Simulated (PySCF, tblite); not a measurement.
# C7H8NPSe: geometry, infrared bands and NMR shifts

Wanted: the infrared bands and NMR shifts of C7H8NPSe (`C=CC1=C(C)[P@@]1(=[Se])CC#N`), by calculation.

Programs: tblite 0.8.0 and PySCF 2.14.0, with density-fitted response routines of our own. Each step states its level of theory. These are calculated values for one molecule in the gas phase, unless marked as measured. Atoms count from 0, in the outputs and in this text.

**1. The molecule as given**

18 atoms, charge 0, multiplicity 1; geometry from: force field or distance geometry start.

Bonds of the start (Å): C0–C1 1.34, C1–C2 1.48, C2–C3 1.34, C3–C4 1.51, C3–P5 1.78, P5–Se6 2.00, P5–C7 1.79, C7–C8 1.46, C8–N9 1.18, P5–C2 1.78, C0–H10 1.09, C0–H11 1.08, C1–H12 1.08, C4–H13 1.10, C4–H14 1.09, C4–H15 1.11, C7–H16 1.11, C7–H17 1.13.

**2. Relaxing the molecule with GFN2-xTB**

What the job is given:

```
{"job": {"kind": "relax", "xc": "GFN2-xTB", "basis": "xTB"}, "charge": 0, "multiplicity": 1}
C      0.812900    -2.328100    -1.642600
C     -0.285100    -1.567600    -1.520600
C     -0.221900    -0.279200    -0.795100
C     -0.833900     0.829900    -0.367300
C     -2.112400     1.622600    -0.243300
P      0.886300     0.817100     0.074500
Se     1.917100     2.450300    -0.431600
C      1.497900     0.086500     1.594900
C      0.480000     0.138100     2.635200
N     -0.332200     0.199100     3.485100
H      0.777300    -3.282600    -2.165300
H      1.715000    -1.932900    -1.194000
H     -1.253000    -1.861400    -1.903700
H     -1.927000     2.557000     0.314600
H     -2.916000     1.005600     0.155900
H     -2.424400     1.926600    -1.268700
H      2.428900     0.606400     1.902600
H      1.781700    -0.981100     1.357900
```

Run with:

```sh
> OMP_NUM_THREADS=1 python probes_run.py task.json out
```

One launch serves the whole session: the jobs run in the order shown.

**Question.** This job is followed by: GFN2-xTB harmonic vibrations, gas phase; GIAO PBE0/pcSseg-1 NMR shielding, non-relativistic, gas phase. Predict these results of the whole session: strongest single infrared mode (GFN2-xTB); zero-point energy (GFN2-xTB); 13C shifts against TMS (PBE0/pcSseg-1); 1H shifts against TMS (PBE0/pcSseg-1, means over atoms taken as alike); 31P shifts against H3PO4 (PBE0/pcSseg-1); 77Se shifts against Me2Se (PBE0/pcSseg-1); 15N shifts against NH3 (PBE0/pcSseg-1); surface potential, least and greatest.

As calculated:

| quantity | value |
| --- | --- |
| strongest single infrared mode (GFN2-xTB) | 2396 cm⁻¹, 262 km/mol |
| zero-point energy (GFN2-xTB) | 79.0 kcal/mol |
| 13C shifts against TMS (PBE0/pcSseg-1) | 161.5, 155.7, 138.3, 127.6, 118.0, 30.0, 14.1 ppm |
| 1H shifts against TMS (PBE0/pcSseg-1, means over atoms taken as alike) | 7.06, 6.27, 6.24, 3.36, 3.20, 2.67 ppm |
| 31P shifts against H3PO4 (PBE0/pcSseg-1) | -97.5 ppm |
| 77Se shifts against Me2Se (PBE0/pcSseg-1) | -360 ppm |
| 15N shifts against NH3 (PBE0/pcSseg-1) | 310.6 ppm |
| surface potential, least and greatest | -1.50 V and 1.45 V |

What this shows: Over 156 steps the energy fell by 0.803 eV; of the close pairs, P5–Se6 changed most, 1.997 to 2.094 Å. All 48 modes are real, so the xTB geometry is a minimum. The strongest single mode, at 2396 cm⁻¹, moves mainly C8 and N9. Unscaled tight-binding wavenumbers are off by several per cent, some by more. Its intensities can rank the bands wrongly. H12 (hydrogen on an alkene CH) lies farthest downfield among hydrogen, at 7.06 ppm; olefinic region. At PBE0/pcSseg-1: The largest span, 1481 ppm, is at Se6, where the paramagnetic term is -882 ppm. By nearest atom (PBE0/pcSseg-1), the HOMO sits on Se6 75 %; P5 7 % and the LUMO on C0, C3 about 24 % each; C2 17 %. Spin-orbit coupling is left out, which matters for shieldings and couplings at and beside the heavy atoms.

Cost: one of the runs behind this, the PBE0/pcSseg-1 NMR shielding run (18 atoms in its input), needed 3.6 min of wall time on one thread (processor not recorded).
